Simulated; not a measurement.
# In4Ru: from a guess to a relaxed structure, part 2 of 3

The task: take a trial cell of In4Ru to zero force and stress.

DFT PBE, scalar-relativistic, plane waves, PAW. Earlier steps stand in the parts before.

### 5 Full relaxation

The end of the coarse run is made exact in the group found at a tolerance of 0.06 Å and reduced to its primitive cell.

The input, input.yaml:

```yaml
crystal:
  lattice:
    - [5.3844992044, 0.0, 0.0]
    - [0.0, 5.3844992044, 0.0]
    - [0.0, 0.0, 5.3844992044]
  atoms:
    - { symbol: In, position: [0.5, 0.5, 0.5] }
    - { symbol: In, position: [0.0, 0.5, 0.5] }
    - { symbol: In, position: [0.5, 0.0, 0.5] }
    - { symbol: In, position: [0.5, 0.5, 0.0] }
    - { symbol: Ru, position: [0.0, 0.0, 0.0], spin: 2.69 }
basis:
  ecutwfc: 420
kpoints:
  mp_grid: { grid: [8, 8, 8] }
hamiltonian:
  xc: pbe
scf:
  occupations: { method: gaussian, width: 0.1 }
output:
  forces: true
  stress: true
  eigenvalues: true
  populations: true
magnetization:
  spin_polarized: true
relax:
  adjacent_minimum: "off"
  f_tol: 0.01
  max_steps: 80
  cell: { stress_tol: 0.05 }
```

On the command line:

```sh
$ dft run input.yaml --threads 1 --pin off --max-ram 2560MiB --backend cpu --events-out ev --progress --plain --runs-dir out
```

Output:

```text
Warning: RAYON_NUM_THREADS=1 ignored (pool sized by the plan → 1); use --threads N
Engine: dft, aarch64-unknown-linux-gnu
Pseudopotentials: kind: paw
Pseudopotential: In, paw, valence charge 13, recommended cutoff 420 eV (normal), In.paw
Pseudopotential: Ru, paw, valence charge 16, recommended cutoff 420 eV (normal), Ru.paw
Functional definition: PBE
  parameter kappa = 0.804
  parameter beta = 0.06672455060314922
  exchange = pbe_x(kappa = kappa, mu = beta*pi^2/3)
  correlation = pbe_c(beta = beta)
Crystal: 5 atoms, lattice volume = 156.112 Å³
Basis set: ecut = 420 eV, 2969 PW (Γ), exchange–correlation on 72×72×72 points (8 copies of the dense FFT grid, shifted against one another)
Bands: 43, of which v1, the nominal top of the filled ones, is band 34 counted from 1 (33 counted from 0)
Symmetry: 48 space group operations
Space group: Pm-3m (ITA 221), of the structure as read, at distance tolerance 5.4e-5 Å
Magnetic group: BNS 221.92 (UNI 1594), of the structure as read, at distance tolerance 5.4e-5 Å
k-points: 35 of 512
Non-local potential: In, projectors of the file, l = 0: 2, l = 1: 2, l = 2: 2, l = 3: 2
Non-local potential: Ru, projectors of the file, l = 0: 3, l = 1: 2, l = 2: 2, l = 3: 1
PAW form: soft (Blöchl's): semilocal exchange-correlation on the pseudo side does not see the compensation charge
PAW one-centre angular grid: In, 590 points (default); XC on 64 Gauss nodes
PAW one-centre angular grid: Ru, 590 points (default); XC on 64 Gauss nodes
Initial density: superposition of atomic densities (chi_scale 0.1, normalization cell)
Starting moments: Σ|m| = 2.69 μB on 1 of 5 sites
Initial wavefunctions: pseudopotential atomic-orbital guess
Functional: x = pbe(κ = 0.804, μ = 0.2195149727645171), c = pbe(β = 0.06672455060314922)
iter 1 solved again at ethr=1.46e-3 eV; its pass at ethr=3.10e-3 eV (dr2=9.94e-1 eV) is discarded
SCF iter   1: F=—  HF=-28263.705804 eV  |F-HF|=—  |Δ(HF+E_count)|=         —  Δρ=1.17e-2 (↑9.69e-3 ↓1.17e-2)  dr2=1.01e0  dr2_m=1.33e-2  M=2.614 μB ∫|m|=2.885 μB  β_m=0.30  ethr=1.46e-3  ⟨swp⟩=1.0  Hψ=15356  notcnv=0
Mixer restart at iter 1: flushing history
preconditioner: auto → Kerker (q_TF=auto, 2.375 Å⁻¹)  [metal: Δε(μ)=0.001 eV  Ē_g=13.042 eV  σ=0.100 eV  W_gap=0.01  n_scr=32 (ndim 8)  ℏωp=23.0 eV  f_vac=0.000  D(μ)=10.02/eV (n_scr^D=92)]
spin=Collinear: Kerker preconditioning applied to the charge; magnetization (m = ρ↑ − ρ↓) channel mixes plain (no charge-response kernel on spin).
SCF iter   2: F=—  HF=-28263.608717 eV  |F-HF|=—  |Δ(HF+E_count)|=   9.71e-2  Δρ=9.19e-3 (↑6.97e-3 ↓9.19e-3)  dr2=5.14e-1  dr2_m=1.36e-2  M=2.587 μB ∫|m|=2.889 μB  β_m=0.63  ethr=1.46e-3  ⟨swp⟩=1.7  Hψ=3160  notcnv=0
SCF iter   3: F=—  HF=-28263.542903 eV  |F-HF|=—  |Δ(HF+E_count)|=   6.58e-2  Δρ=5.75e-3 (↑2.13e-3 ↓5.75e-3)  dr2=4.88e-2  dr2_m=1.12e-2  M=2.519 μB ∫|m|=2.902 μB  β_m=0.82  ethr=7.56e-4  ⟨swp⟩=3.0  Hψ=6112  notcnv=0  defer=82
SCF iter   4: F=—  HF=-28263.563454 eV  |F-HF|=—  |Δ(HF+E_count)|=         —  Δρ=2.67e-3 (↑9.60e-4 ↓2.67e-3)  dr2=6.79e-3  dr2_m=3.59e-3  M=2.452 μB ∫|m|=2.846 μB  β_m=0.82  ethr=7.18e-5  ⟨swp⟩=2.0  Hψ=5843  notcnv=0  defer=108
Mixer restart at iter 4: flushing history
SCF iter   5: F=—  HF=-28263.566345 eV  |F-HF|=—  |Δ(HF+E_count)|=   2.89e-3  Δρ=1.51e-3 (↑5.27e-4 ↓1.51e-3)  dr2=1.95e-3  dr2_m=1.04e-3  M=2.452 μB ∫|m|=2.832 μB  β_m=0.91  ethr=9.99e-6  ⟨swp⟩=2.0  Hψ=5338  notcnv=0  defer=114
SCF iter   6: F=—  HF=-28263.567954 eV  |F-HF|=—  |Δ(HF+E_count)|=   1.61e-3  Δρ=2.92e-4 (↑1.69e-4 ↓2.92e-4)  dr2=2.29e-4  dr2_m=4.21e-5  M=2.459 μB ∫|m|=2.825 μB  β_m=0.95  ethr=2.87e-6  ⟨swp⟩=2.0  Hψ=5487  notcnv=0  defer=120
SCF iter   7: F=—  HF=-28263.568022 eV  |F-HF|=—  |Δ(HF+E_count)|=   6.89e-5  Δρ=1.21e-4 (↑6.07e-5 ↓1.21e-4)  dr2=9.54e-5  dr2_m=3.55e-6  M=2.461 μB ∫|m|=2.827 μB  β_m=0.98  ethr=3.37e-7  ⟨swp⟩=2.7  Hψ=5433  notcnv=0  defer=117
SCF iter   8: F=—  HF=-28263.568017 eV  |F-HF|=—  |Δ(HF+E_count)|=   5.88e-6  Δρ=1.32e-4 (↑3.21e-5 ↓1.32e-4)  dr2=4.16e-5  dr2_m=7.85e-6  M=2.458 μB ∫|m|=2.825 μB  β_m=0.99  ethr=1.40e-7  ⟨swp⟩=2.1  Hψ=3810  notcnv=0  defer=117
SCF iter   9: F=—  HF=-28263.568031 eV  |F-HF|=—  |Δ(HF+E_count)|=   1.46e-5  Δρ=2.86e-5 (↑2.21e-5 ↓2.86e-5)  dr2=2.00e-6  dr2_m=4.34e-7  M=2.458 μB ∫|m|=2.824 μB  β_m=0.99  ethr=6.12e-8  ⟨swp⟩=2.0  Hψ=5379  notcnv=0  defer=118
SCF iter  10: F=—  HF=-28263.568031 eV  |F-HF|=—  |Δ(HF+E_count)|=   1.76e-8  Δρ=1.59e-5 (↑6.43e-6 ↓1.59e-5)  dr2=5.79e-7  dr2_m=9.46e-8  M=2.458 μB ∫|m|=2.824 μB  β_m=1.00  ethr=2.94e-9  ⟨swp⟩=2.0  Hψ=4729  notcnv=0  defer=118
SCF iter  11: F=—  HF=-28263.568031 eV  |F-HF|=—  |Δ(HF+E_count)|=   3.62e-7  Δρ=6.98e-6 (↑2.31e-6 ↓6.98e-6)  dr2=2.15e-7  dr2_m=1.69e-8  M=2.458 μB ∫|m|=2.824 μB  β_m=1.00  ethr=8.51e-10  ⟨swp⟩=2.0  Hψ=5327  notcnv=0  defer=118
SCF iter  12: F=—  HF=-28263.568031 eV  |F-HF|=—  |Δ(HF+E_count)|=   2.21e-8  Δρ=7.78e-7 (↑5.42e-7 ↓7.78e-7)  dr2=4.67e-9  dr2_m=6.90e-11  M=2.458 μB ∫|m|=2.824 μB  β_m=1.00  ethr=3.17e-10  ⟨swp⟩=2.0  Hψ=3441  notcnv=0  defer=118
SCF iter  13: F=-28263.568031 eV  HF=-28263.568031 eV  |F-HF|=5.09e-9  |Δ(HF+E_count)|=   2.01e-9  Δρ=1.03e-6 (↑1.80e-7 ↓1.03e-6)  dr2=5.83e-9  dr2_m=3.07e-10  M=2.458 μB ∫|m|=2.824 μB  ethr=6.87e-12  ⟨swp⟩=6.9  Hψ=10696  notcnv=0
SCF 1 converged in 13 iterations: F = -28263.568031 eV  dr2 = 5.83e-9
relax step   1: F+E_penalty+E_count = -28263.56803149 eV  Δ(F+E_penalty+E_count) = +0.000e0 eV  max|allowed force component| = 3.001e-28 eV/Å  Δτ_max = 0.0000 Å  P = +2.257 GPa  Ω = 156.112 Å³  (13 SCF iters, dr2 threshold 1.00e-7 eV, accepted)
[... 18 lines left out ...]
relax step   2: F+E_penalty+E_count = -28263.63994613 eV  Δ(F+E_penalty+E_count) = -7.191e-2 eV  max|allowed force component| = 9.177e-29 eV/Å  Δτ_max = 0.0000 Å  P = +0.537 GPa  Ω = 164.899 Å³  energy of the carried Pulay correction = -2.262e-3 eV  (9 SCF iters, dr2 threshold 5.00e-7 eV, accepted)
[... 15 lines left out ...]
relax step   3: F+E_penalty+E_count = -28263.64474522 eV  Δ(F+E_penalty+E_count) = -4.799e-3 eV  max|allowed force component| = 9.572e-30 eV/Å  Δτ_max = 0.0000 Å  P = +0.072 GPa  Ω = 167.850 Å³  energy of the carried Pulay correction = -2.994e-3 eV  (9 SCF iters, dr2 threshold 5.00e-7 eV, accepted)
[... 15 lines left out ...]
relax step   4: F+E_penalty+E_count = -28263.64473786 eV  Δ(F+E_penalty+E_count) = +7.357e-6 eV  max|allowed force component| = 3.834e-29 eV/Å  Δτ_max = 0.0000 Å  P = +0.002 GPa  Ω = 168.328 Å³  energy of the carried Pulay correction = -3.112e-3 eV  (9 SCF iters, dr2 threshold 1.31e-8 eV, accepted)
[... 16 lines left out ...]
relax step   5: F+E_penalty+E_count = -28263.64740673 eV  Δ(F+E_penalty+E_count) = -2.669e-3 eV  max|allowed force component| = 9.235e-29 eV/Å  Δτ_max = 0.0000 Å  P = -0.011 GPa  Ω = 168.328 Å³  stress off target by 1.09e-2 GPa  SCF on the basis re-selected at this cell (its energy is not comparable with the rows above)  (10 SCF iters)
basis re-selected at this cell: Δ(F+E_penalty+E_count) = -2.669e-3 eV, ΔP = -0.013 GPa vs the last step (what re-selecting the basis moved, of the pressure what is left beyond the Pulay correction that the steps carried, after the strain that the cell walked since its last selection, with what the two solves' SCF thresholds leave and, on support functions, any second-order correction that the steps lacked; it is no measure of the basis error at this ecutwfc). The dense FFT grid was sized anew with the basis: this SCF ran on 40×40×40 points, the steps before it on 36×36×36, so part of this shift can come from that change (see relax.cell in the input reference). This SCF's stress stands 1.09e-2 GPa from its target on what of the cell is left free (relax.cell.stress_tol is 5.00e-2 GPa) and its largest allowed force component is 9.23e-29 eV/Å (relax.f_tol is 1.00e-2 eV/Å): within both
SCF converged after 10 iterations
Magnetization: 2.5402 μB (35.2701 up, 32.7299 down)
Absolute magnetization: 2.9394 μB (∫|ρ↑−ρ↓|, with the PAW one-centre terms)
Spin contamination: 0.1639 ħ² per cell (⟨S²⟩ above its minimum at these occupations)
Per-site moments (μB) at R_I (Å): [(0.011377158384374872, 1.1387971267977104), (-0.005524519594659058, 1.1387971267977106), (-0.005524519594659521, 1.1387971267977104), (-0.005524519594659516, 1.1387971267977104), (2.6259783713766796, 1.6105023415088355)]
Free energy (F): -28263.647407 eV
Harris-Foulkes:  -28263.647407 eV  (|F-HF|=2.91e-11)
Internal energy: -28263.615601 eV  (E = F + TS)
E sigma→0 (E₀):  -28263.631504 eV
Entropy (-TS):   -0.031806 eV (-6.361 meV/atom)
Fermi energy:    7.066499 eV
--- Per-component energies (eV) ---
  E_band       = -555.981590
  E_kinetic    = 1475.858799
  E_local      = -7617.095911  (includes V_loc(G=0)·N_el)
  E_nonlocal   = 1814.902682
  E_hartree    = 2910.917570
  E_xc         = -1047.469602
  E_vxc        = -629.232866  (∫ρ·V_xc dr)
  E_paw        = -20072.488119  (= ΣΔE_a)
  E_vpaw       = -1422.249150  (= ΣTr[D̂ρ^β])
  E_aug_tail   = -0.000080  (compensation charges beyond the density's cutoff)
  E_ewald      = -5728.240940
  E_smearing   = -0.031806  (= −TS)
  E_closure    = 0.000000  (closes the sum)
  Σ components = -28263.647407   (vs F -28263.647407, Δ=0.00e0)
--- Forces (eV/Å), atoms counted from 1 ---
  atom   1  In    -0.00000000     0.00000000     0.00000000
  atom   2  In     0.00000000     0.00000000    -0.00000000
  atom   3  In     0.00000000     0.00000000     0.00000000
  atom   4  In     0.00000000     0.00000000    -0.00000000
  atom   5  Ru    -0.00000000    -0.00000000     0.00000000
  max |Σ_I F_I| component: 1.20e-28 eV/Å
--- Stress (GPa, compression-positive) ---
       -0.010926       0.000000       0.000000
        0.000000      -0.010926      -0.000000
        0.000000      -0.000000      -0.010926
  P = ⅓ Tr σ = -0.0109 GPa (-0.109 kbar)
--- Band table (eV; the first three rows and the last of 70) ---
  k-point 0 ↑: bands = ["-65.6604", "-35.7383", "-35.7383", "-35.7383", "-8.4555", "-8.4555", "-8.0253", "-8.0253", "-8.0253", "-7.8003", "-7.5085", "-7.5085", "-7.4791", "-7.4791", "-7.4791", "-7.4559", "-7.4559", "-7.4559", "-7.4406", "-7.2600", "-7.2600", "-7.2600", "-6.9421", "-6.9421", "-1.3642", "3.7088", "3.7088", "4.6636", "4.6636", "4.6636", "5.4392", "5.4392", "5.5627", "5.6325", "5.6325", "5.6325", "9.6057", "9.6057", "9.6057", "9.9877", "9.9877", "9.9877", "10.0738"]
[... 3 lines left out ...]
--- Relaxed structure (4 steps of the walk, 4 accepted, 1 SCFs on fresh bases) ---
  F+E_penalty+E_count = -28263.64740673 eV   max|allowed force component| = 9.235e-29 eV/Å   (the final SCF, on the basis selected at the relaxed cell)
  cell:  # Å, volume = 168.3283 Å³
    - [5.52144061477678, 8.82717891177483e-34, -1.0432120532097526e-33]
    - [8.82717891177483e-34, 5.521440614776779, 1.2839532962581572e-34]
    - [-7.864213939581212e-34, 1.2839532962581572e-34, 5.521440614776779]
  atoms:
    - { symbol: In, position: [0.49999999999999994, 0.49999999999999994, 0.49999999999999994] }
    - { symbol: In, position: [4.053711442373951e-35, 0.49999999999999994, 0.49999999999999994] }
    - { symbol: In, position: [0.49999999999999994, 1.430721685523132e-35, 0.49999999999999994] }
    - { symbol: In, position: [0.49999999999999994, 0.49999999999999994, 8.34587649902123e-36] }
    - { symbol: Ru, position: [1.597639215526963e-34, 2.0268557211923688e-35, 2.3845361425782676e-36] }
--- Löwdin populations: 5 sites ---
  site symbol       q [e]    m [muB]
     0     In     13.3605     0.0339
     1     In     12.9068    -0.0694
     2     In     12.9068    -0.0694
     3     In     12.9068    -0.0694
     4     Ru     15.8023     2.7168
  spilling = 0.001720 (of n_electrons = 68.000000)
```

It took 3.5 min on 1 thread of Arm Neoverse V1, shared host; peak memory 0.67 GiB.

Step by step:

| step | energy from step 1 (eV/cell) | largest force component (eV/Å) | pressure (GPa) | volume (Å³) |
| --- | --- | --- | --- | --- |
| 1 | 0.0000 | 0.0000 | 2.26 | 156.11 |
| 2 | -0.0719 | 0.0000 | 0.54 | 164.90 |
| 3 | -0.0767 | 0.0000 | 0.07 | 167.85 |
| 4 | -0.0767 | 0.0000 | 0.00 | 168.33 |
| 5 | -0.0794 | 0.0000 | -0.01 | 168.33 |

Step 1 is the start. Step 5 repeats the geometry before it on a plane-wave basis chosen anew for that cell, so its energy need not be comparable with the rows above.

|  | before | after | change |
| --- | --- | --- | --- |
| a (Å) | 5.384 | 5.521 | +2.5 % |
| b (Å) | 5.384 | 5.521 | +2.5 % |
| c (Å) | 5.384 | 5.521 | +2.5 % |
| volume (Å³/atom) | 31.22 | 33.67 | +7.8 % |
| shortest distance (Å) | 2.692 | 2.761 | +2.5 % |
| space group (0.01 Å) | Pm-3m | Pm-3m | same |

Forces and stress were held to the start's 48 operations: a distortion of lower symmetry was not tested.

By site:

```
atom  moment in the atom's sphere (μB)  Löwdin electrons
 In1                              0.01             13.36
 In2                             -0.01             12.91
 In3                             -0.01             12.91
 In4                             -0.01             12.91
 Ru5                              2.63             15.80
```

[end of part 2 of 3]
